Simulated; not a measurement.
# Si2SnGe: optical response, part 2 of 4

The task, for Si2SnGe: find the equilibrium cell, tighten the relaxation for response calculations, get the dielectric function and estimate band transport.

DFT PBEsol, scalar-relativistic, plane waves, PAW. This is a trial structure built by rule; it need not be a known or stable form of this composition.

**4. Relaxing cell and atoms**

input.yaml

```yaml
crystal:
  lattice:
    - [2.040903889, 1.1783164097, 6.6844593899]
    - [-2.040903889, 1.1783164097, 6.6844593899]
    - [0.0, -2.3566328194, 6.6844593899]
  atoms:
    - { symbol: Si, position: [0.0051623968, 0.0051623968, 0.0051623968] }
    - { symbol: Si, position: [0.495356679, 0.495356679, 0.495356679] }
    - { symbol: Sn, position: [0.6246138996, 0.6246138996, 0.6246138996] }
    - { symbol: Ge, position: [0.1248670246, 0.1248670246, 0.1248670246] }
basis:
  ecutwfc: 420
kpoints:
  mp_grid: { grid: [12, 12, 12] }
hamiltonian:
  xc: pbesol
scf:
  occupations: { method: gaussian, width: 0.1 }
output:
  forces: true
  stress: true
  eigenvalues: true
relax:
  adjacent_minimum: "off"
  f_tol: 0.005
  max_steps: 80
  cell: { stress_tol: 0.05 }
```

On the command line:

```
$ dft run input.yaml --threads 2 --pin off --max-ram 6144MiB --backend cpu --events-out ev --progress --plain --runs-dir out
```

What it wrote:

```text
Warning: RAYON_NUM_THREADS=2 ignored (pool sized by the plan → 2); use --threads N
basis.fft_grid_basis auto: the FFT boxes are laid along the combinations [[1, 0, -1], [0, 1, -1], [0, 0, 1]] of the cell's own vectors, 4.082, 4.082 and 7.088 Å long. The dense box has 30×30×48 points. Along the cell's own vectors, as sized, it would have 48×48×48, 2.56 times as many. Of the 6 symmetry operations that the crystal satisfies within crystal.symmetry.tolerance (time reversal apart; of a slab, those that keep its plane) the dense box along the cell's own vectors carries 6, and the one as laid loses 4 of those. basis.fft_grid_basis: typed keeps the cell's own vectors: state it where this run's energies or levels are differenced outside the engine with another run's, or held beside a run that keeps those vectors.
Engine: dft, aarch64-unknown-linux-gnu
Pseudopotentials: kind: paw
Pseudopotential: Si, paw, valence charge 4, recommended cutoff 420 eV (normal), Si.paw
Pseudopotential: Sn, paw, valence charge 14, recommended cutoff 420 eV (normal), Sn.paw
Pseudopotential: Ge, paw, valence charge 14, recommended cutoff 420 eV (normal), Ge.paw
Functional definition: PBEsol
  exchange = pbesol_x
  correlation = pbesol_c
Crystal: 4 atoms, lattice volume = 96.450 Å³
Basis set: ecut = 420 eV, 1901 PW (Γ), FFT grids on a1−a3, a2−a3, a3, exchange–correlation on 60×60×96 points (8 copies of the dense FFT grid, shifted against one another)
Bands: 22, of which v1, the nominal top of the filled ones, is band 18 counted from 1 (17 counted from 0)
Symmetry: 6 space group operations
Space group: R3m (ITA 160), of the structure as read, at distance tolerance 4.6e-5 Å
k-points: 189 of 1728 (time reversal used)
Non-local potential: Si, projectors of the file, l = 0: 2, l = 1: 2, l = 2: 2
Non-local potential: Sn, projectors of the file, l = 0: 2, l = 1: 2, l = 2: 2, l = 3: 2
Non-local potential: Ge, projectors of the file, l = 0: 2, l = 1: 2, l = 2: 3, l = 3: 1
PAW form: soft (Blöchl's): semilocal exchange-correlation on the pseudo side does not see the compensation charge
PAW frozen core: Si, regenerated for the run's functional, and the local potential with it (the file was generated under x = pbe(κ = 0.804, μ = 0.2195149727645171), c = pbe(β = 0.06672455060314922))
PAW frozen core: Sn, regenerated for the run's functional, and the local potential with it (the file was generated under x = pbe(κ = 0.804, μ = 0.2195149727645171), c = pbe(β = 0.06672455060314922))
PAW frozen core: Ge, regenerated for the run's functional, and the local potential with it (the file was generated under x = pbe(κ = 0.804, μ = 0.2195149727645171), c = pbe(β = 0.06672455060314922))
PAW one-centre angular grid: Si, 110 points (default); XC on 64 Gauss nodes
PAW one-centre angular grid: Sn, 590 points (default); XC on 64 Gauss nodes
PAW one-centre angular grid: Ge, 590 points (default); XC on 64 Gauss nodes
Initial density: superposition of atomic densities (neutral atoms: chi_scale 0, normalization atom), corrected by the library's trained network
Initial wavefunctions: pseudopotential atomic-orbital guess
Functional: x = pbesol(κ = 0.804, μ = 0.12345679012345678), c = pbesol(β = 0.046)
SCF iter   1: F=—  HF=-11445.760060 eV  |F-HF|=—  |Δ(HF+E_count)|=         —  Δρ=3.39e-3  dr2=2.61e-2  ethr=1.77e-3  ⟨swp⟩=6.2  Hψ=21167  notcnv=0
preconditioner: auto → Kerker (q_TF=auto, 2.315 Å⁻¹)  [metal: Δε(μ)=0.084 eV  Ē_g=7.599 eV  σ=0.100 eV  W_gap=0.44  n_scr=22 (ndim 8)  ℏωp=15.1 eV  f_vac=0.007  D(μ)=0.05/eV (n_scr^D=0)]
SCF iter   2: F=—  HF=-11445.754883 eV  |F-HF|=—  |Δ(HF+E_count)|=   5.18e-3  Δρ=2.20e-3  dr2=1.29e-2  ethr=7.25e-5  ⟨swp⟩=1.0  Hψ=5671  notcnv=0
SCF iter   3: F=—  HF=-11445.752051 eV  |F-HF|=—  |Δ(HF+E_count)|=   2.83e-3  Δρ=1.03e-3  dr2=1.16e-3  ethr=3.59e-5  ⟨swp⟩=3.0  Hψ=7611  notcnv=0
SCF iter   4: F=—  HF=-11445.751775 eV  |F-HF|=—  |Δ(HF+E_count)|=   2.75e-4  Δρ=3.62e-4  dr2=4.69e-4  ethr=3.23e-6  ⟨swp⟩=2.8  Hψ=7344  notcnv=0
SCF iter   5: F=—  HF=-11445.751671 eV  |F-HF|=—  |Δ(HF+E_count)|=   1.05e-4  Δρ=2.02e-4  dr2=6.97e-5  ethr=1.30e-6  ⟨swp⟩=2.0  Hψ=7562  notcnv=0
SCF iter   6: F=—  HF=-11445.751669 eV  |F-HF|=—  |Δ(HF+E_count)|=   1.19e-6  Δρ=1.21e-4  dr2=1.83e-5  ethr=1.94e-7  ⟨swp⟩=2.0  Hψ=7506  notcnv=0
SCF iter   7: F=—  HF=-11445.751664 eV  |F-HF|=—  |Δ(HF+E_count)|=   5.85e-6  Δρ=3.24e-5  dr2=2.91e-6  ethr=5.09e-8  ⟨swp⟩=2.0  Hψ=7548  notcnv=0
SCF iter   8: F=—  HF=-11445.751664 eV  |F-HF|=—  |Δ(HF+E_count)|=   1.28e-8  Δρ=1.41e-5  dr2=3.50e-7  ethr=8.08e-9  ⟨swp⟩=3.0  Hψ=7621  notcnv=0
SCF iter   9: F=-11445.751664 eV  HF=-11445.751664 eV  |F-HF|=5.41e-9  |Δ(HF+E_count)|=   1.46e-7  Δρ=4.85e-6  dr2=2.62e-8  ethr=2.78e-10  ⟨swp⟩=6.2  Hψ=18680  notcnv=0
SCF 1 converged in 9 iterations: F = -11445.751664 eV  dr2 = 2.62e-8
relax step   1: F+E_penalty+E_count = -11445.75166365 eV  Δ(F+E_penalty+E_count) = +0.000e0 eV  max|allowed force component| = 1.700e-2 eV/Å  Δτ_max = 0.0000 Å  P = -0.032 GPa  Ω = 96.450 Å³  (9 SCF iters, dr2 threshold 1.00e-7 eV, accepted)
Crystal: 4 atoms, lattice volume = 96.416 Å³
Initial density: handed on by an earlier stage of this run
Initial wavefunctions: those handed on with the density
iter 1 solved again at ethr=2.83e-8 eV; its pass at ethr=3.10e-3 eV (dr2=1.02e-5 eV) is discarded
SCF iter   1: F=—  HF=-11445.751688 eV  |F-HF|=—  |Δ(HF+E_count)|=         —  Δρ=7.99e-5  dr2=1.24e-5  ethr=2.83e-8  ⟨swp⟩=2.5  Hψ=24060  notcnv=0
preconditioner: auto → Kerker (q_TF=auto, 2.315 Å⁻¹)  [metal: Δε(μ)=0.012 eV  Ē_g=7.604 eV  σ=0.100 eV  W_gap=0.07  n_scr=22 (ndim 8)  ℏωp=15.1 eV  f_vac=0.003  D(μ)=0.08/eV (n_scr^D=0)]
SCF iter   2: F=—  HF=-11445.751695 eV  |F-HF|=—  |Δ(HF+E_count)|=   7.19e-6  Δρ=4.61e-5  dr2=4.54e-6  ethr=2.83e-8  ⟨swp⟩=1.3  Hψ=4288  notcnv=0
SCF iter   3: F=—  HF=-11445.751694 eV  |F-HF|=—  |Δ(HF+E_count)|=   9.40e-7  Δρ=8.53e-6  dr2=3.06e-7  ethr=1.26e-8  ⟨swp⟩=2.0  Hψ=5007  notcnv=0
SCF iter   4: F=—  HF=-11445.751694 eV  |F-HF|=—  |Δ(HF+E_count)|=   5.22e-8  Δρ=5.21e-6  dr2=1.02e-7  ethr=8.50e-10  ⟨swp⟩=2.0  Hψ=7444  notcnv=0
SCF iter   5: F=—  HF=-11445.751694 eV  |F-HF|=—  |Δ(HF+E_count)|=   1.78e-8  Δρ=2.87e-6  dr2=2.71e-8  ethr=2.82e-10  ⟨swp⟩=2.0  Hψ=7536  notcnv=0
SCF iter   6: F=-11445.751694 eV  HF=-11445.751694 eV  |F-HF|=1.71e-9  |Δ(HF+E_count)|=   9.18e-9  Δρ=1.16e-6  dr2=3.77e-9  ethr=5.02e-11  ⟨swp⟩=4.9  Hψ=13671  notcnv=0
SCF 2 converged in 6 iterations: F = -11445.751694 eV  dr2 = 3.77e-9
relax step   2: F+E_penalty+E_count = -11445.75169385 eV  Δ(F+E_penalty+E_count) = -3.020e-5 eV  max|allowed force component| = 5.678e-3 eV/Å  Δτ_max = 0.0012 Å  P = -0.011 GPa  Ω = 96.416 Å³  energy of the carried Pulay correction = +6.082e-6 eV  (6 SCF iters, dr2 threshold 1.81e-8 eV, accepted)
Crystal: 4 atoms, lattice volume = 96.403 Å³
iter 1 solved again at ethr=1.85e-9 eV; its pass at ethr=3.10e-3 eV (dr2=6.68e-7 eV) is discarded
SCF iter   1: F=—  HF=-11445.751691 eV  |F-HF|=—  |Δ(HF+E_count)|=         —  Δρ=2.28e-5  dr2=7.57e-7  ethr=1.85e-9  ⟨swp⟩=2.9  Hψ=24225  notcnv=0
preconditioner: auto → Kerker (q_TF=auto, 2.315 Å⁻¹)  [metal: Δε(μ)=0.010 eV  Ē_g=7.605 eV  σ=0.100 eV  W_gap=0.06  n_scr=22 (ndim 8)  ℏωp=15.1 eV  f_vac=0.003  D(μ)=0.09/eV (n_scr^D=0)]
SCF iter   2: F=—  HF=-11445.751700 eV  |F-HF|=—  |Δ(HF+E_count)|=   8.87e-6  Δρ=1.27e-5  dr2=2.53e-7  ethr=1.85e-9  ⟨swp⟩=1.6  Hψ=4477  notcnv=0
SCF iter   3: F=—  HF=-11445.751699 eV  |F-HF|=—  |Δ(HF+E_count)|=   4.32e-8  Δρ=2.11e-6  dr2=9.02e-9  ethr=7.04e-10  ⟨swp⟩=2.0  Hψ=5056  notcnv=0
SCF iter   4: F=—  HF=-11445.751699 eV  |F-HF|=—  |Δ(HF+E_count)|=  9.00e-10  Δρ=1.07e-6  dr2=2.27e-9  ethr=5.60e-12  ⟨swp⟩=5.0  Hψ=16641  notcnv=0
SCF iter   5: F=-11445.751699 eV  HF=-11445.751699 eV  |F-HF|=2.33e-10  |Δ(HF+E_count)|=  4.89e-10  Δρ=5.07e-7  dr2=7.42e-10  ethr=5.60e-12  ⟨swp⟩=4.1  Hψ=13271  notcnv=0
SCF 3 converged in 5 iterations: F = -11445.751699 eV  dr2 = 7.42e-10
relax step   3: F+E_penalty+E_count = -11445.75169950 eV  Δ(F+E_penalty+E_count) = -5.643e-6 eV  max|allowed force component| = 2.788e-4 eV/Å  Δτ_max = 0.0003 Å  P = -0.002 GPa  Ω = 96.403 Å³  energy of the carried Pulay correction = +8.459e-6 eV  (5 SCF iters, dr2 threshold 2.02e-9 eV, accepted)
Initial wavefunctions: pseudopotential atomic-orbital guess (no wavefunctions were taken with the density)
iter 1 solved again at ethr=4.12e-7 eV; its pass at ethr=3.10e-3 eV (dr2=1.48e-4 eV) is discarded
SCF iter   1: F=—  HF=-11445.751682 eV  |F-HF|=—  |Δ(HF+E_count)|=         —  Δρ=1.39e-6  dr2=1.90e-9  ethr=4.12e-7  ⟨swp⟩=3.2  Hψ=31788  notcnv=0
eigensolver tolerance schedule: the retry pair's looser diagonalisation over-reported the residual by 77961.72 of it (diagonalisation noise at an unbounded share of the residual, at the tolerance the schedule requests for it); recorded, not acted on — ethr = c·dr2/N_el stays at c = 1.0e-1
SCF iter   2: F=—  HF=-11445.751691 eV  |F-HF|=—  |Δ(HF+E_count)|=   9.68e-6  Δρ=8.29e-7  dr2=7.32e-10  ethr=5.29e-12  ⟨swp⟩=3.9  Hψ=11964  notcnv=0
SCF iter   3: F=—  HF=-11445.751691 eV  |F-HF|=—  |Δ(HF+E_count)|=  1.26e-10  Δρ=5.62e-7  dr2=4.64e-10  ethr=2.03e-12  ⟨swp⟩=2.0  Hψ=5103  notcnv=0
SCF iter   4: F=—  HF=-11445.751691 eV  |F-HF|=—  |Δ(HF+E_count)|=  1.09e-11  Δρ=1.96e-7  dr2=1.02e-10  ethr=1.29e-12  ⟨swp⟩=2.0  Hψ=6617  notcnv=0
SCF iter   5: F=—  HF=-11445.751691 eV  |F-HF|=—  |Δ(HF+E_count)|=  1.82e-11  Δρ=2.56e-7  dr2=5.85e-11  ethr=1.00e-12  ⟨swp⟩=5.2  Hψ=16629  notcnv=0
SCF iter   6: F=-11445.751691 eV  HF=-11445.751691 eV  |F-HF|=2.18e-11  |Δ(HF+E_count)|=  1.27e-11  Δρ=1.96e-7  dr2=2.96e-11  ethr=1.00e-12  ⟨swp⟩=4.0  Hψ=13001  notcnv=0
SCF 4 converged in 6 iterations: F = -11445.751691 eV  dr2 = 2.96e-11
relax step   4: F+E_penalty+E_count = -11445.75169147 eV  Δ(F+E_penalty+E_count) = +8.028e-6 eV  max|allowed force component| = 2.872e-4 eV/Å  Δτ_max = 0.0000 Å  P = -0.002 GPa  Ω = 96.403 Å³  stress off target by 2.05e-3 GPa  SCF on the basis re-selected at this cell (its energy is not comparable with the rows above)  (6 SCF iters)
basis re-selected at this cell: Δ(F+E_penalty+E_count) = +8.028e-6 eV, ΔP = -0.000 GPa vs the last step (what re-selecting the basis moved, of the pressure what is left beyond the Pulay correction that the steps carried, after the strain that the cell walked since its last selection, with what the two solves' SCF thresholds leave and, on support functions, any second-order correction that the steps lacked; it is no measure of the basis error at this ecutwfc). This SCF's stress stands 2.05e-3 GPa from its target on what of the cell is left free (relax.cell.stress_tol is 5.00e-2 GPa) and its largest allowed force component is 2.87e-4 eV/Å (relax.f_tol is 5.00e-3 eV/Å): within both
SCF converged after 6 iterations
Free energy (F): -11445.751691 eV
Harris-Foulkes:  -11445.751691 eV  (|F-HF|=2.18e-11)
Internal energy: -11445.751264 eV  (E = F + TS)
E sigma→0 (E₀):  -11445.751478 eV
Entropy (-TS):   -0.000428 eV (-0.107 meV/atom)
Fermi energy:    7.519690 eV
--- Per-component energies (eV) ---
  E_band       = -275.508418
  E_kinetic    = 378.860841
  E_local      = -3866.114773  (includes V_loc(G=0)·N_el)
  E_nonlocal   = 442.253152
  E_hartree    = 1850.412731
  E_xc         = -562.297490
  E_vxc        = -253.922765  (∫ρ·V_xc dr)
  E_paw        = -7044.654072  (= ΣΔE_a)
  E_vpaw       = -677.410700  (= ΣTr[D̂ρ^β])
  E_aug_tail   = 0.000297  (compensation charges beyond the density's cutoff)
  E_ewald      = -2645.477847
  E_core_change = 1.265897  (= ΣΔE_core)
  E_smearing   = -0.000428  (= −TS)
  E_closure    = -0.000000  (closes the sum)
  Σ components = -11445.751691   (vs F -11445.751691, Δ=0.00e0)
--- Forces (eV/Å), atoms counted from 1 ---
  atom   1  Si     0.00000000    -0.00000000    -0.00022319
  atom   2  Si     0.00000000    -0.00000000     0.00028705
  atom   3  Sn     0.00000000     0.00000000     0.00017136
  atom   4  Ge    -0.00000000     0.00000000    -0.00023596
  max |Σ_I F_I| component: 7.40e-7 eV/Å
--- Stress (GPa, compression-positive) ---
       -0.001606       0.000000       0.000000
        0.000000      -0.001606       0.000000
        0.000000       0.000000      -0.002052
  P = ⅓ Tr σ = -0.0018 GPa (-0.018 kbar)
--- Band table (eV; the first three rows and the last of 189) ---
  k-point 0: bands = ["-17.2657", "-17.2633", "-17.2633", "-17.2412", "-17.2412", "-13.8333", "-13.8323", "-13.8323", "-13.7730", "-13.7730", "-4.5337", "-2.3808", "0.3610", "5.9199", "5.9199", "7.2337", "7.3985", "7.5173", "7.5173", "8.8763", "9.6398", "9.6398"]
  k-point 1: bands = ["-17.2656", "-17.2633", "-17.2630", "-17.2413", "-17.2412", "-13.8350", "-13.8309", "-13.8302", "-13.7736", "-13.7726", "-4.4598", "-2.3153", "0.3967", "5.1836", "5.8081", "6.5891", "7.0868", "7.2471", "8.1148", "9.3094", "9.5856", "9.9763"]
  k-point 2: bands = ["-17.2654", "-17.2632", "-17.2621", "-17.2416", "-17.2411", "-13.8379", "-13.8272", "-13.8262", "-13.7751", "-13.7713", "-4.2398", "-2.1232", "0.4727", "4.1078", "5.2796", "5.5433", "6.6037", "6.7218", "8.7148", "9.5098", "9.7095", "10.6767"]
  k-point 188: bands = ["-17.2657", "-17.2633", "-17.2633", "-17.2412", "-17.2412", "-13.8332", "-13.8324", "-13.8324", "-13.7730", "-13.7730", "-4.0773", "-3.4476", "2.9792", "3.3034", "6.1163", "6.1163", "6.9738", "6.9738", "7.6807", "9.1248", "10.3948", "10.3948"]
--- Relaxed structure (3 steps of the walk, 3 accepted, 1 SCFs on fresh bases) ---
  F+E_penalty+E_count = -11445.75169147 eV   max|allowed force component| = 2.872e-4 eV/Å   (the final SCF, on the basis selected at the relaxed cell)
  cell:  # Å, volume = 96.4030 Å³
    - [2.040150143128411, 1.1778812343224419, 6.686146197430004]
    - [-2.040150143128411, 1.1778812343224419, 6.686146197430004]
    - [6.441889684059959e-20, -2.3557624686448837, 6.686146197430004]
  atoms:
    - { symbol: Si, position: [0.005208114977356875, 0.005208114977356875, 0.005208114977356875] }
    - { symbol: Si, position: [0.49530969860768115, 0.49530969860768115, 0.49530969860768115] }
    - { symbol: Sn, position: [0.6246221127373518, 0.6246221127373518, 0.6246221127373518] }
    - { symbol: Ge, position: [0.12486007367761014, 0.12486007367761014, 0.12486007367761014] }
```

Wall time 91 s (2 threads of Arm Neoverse V2, shared host); peak memory 0.63 GiB.

Relaxation path:

```
step  E - E(step 1) (eV/cell)  largest force component (eV/Å)  pressure (GPa)  volume (Å³)
   1                   0.0000                          0.0170           -0.03        96.45
   2                   0.0000                          0.0057           -0.01        96.42
   3                   0.0000                          0.0003            0.00        96.40
   4                   0.0000                          0.0003            0.00        96.40
```

Step 1 is the start. Step 4 repeats the geometry before it on a plane-wave basis chosen anew for that cell, so its energy need not be comparable with the rows above.

Lengths and angles in the start's conventional setting:

|  | before | after | change |
| --- | --- | --- | --- |
| a (Å) | 4.082 | 4.080 | 0.0 % |
| b (Å) | 4.082 | 4.080 | 0.0 % |
| c (Å) | 20.053 | 20.058 | 0.0 % |
| volume (Å³/atom) | 24.11 | 24.10 | 0.0 % |
| shortest distance (Å) | 2.400 | 2.400 | 0.0 % |
| space group (0.01 Å) | R3m | R3m | same |

Forces and stress were held to the start's 6 operations: a distortion of lower symmetry was not tested.

It is a trial structure (swap of Ge by Sn on half of its sites in SiGe), so another structure or a mixture of phases may lie lower.

(Continued in part 3 of 4.)
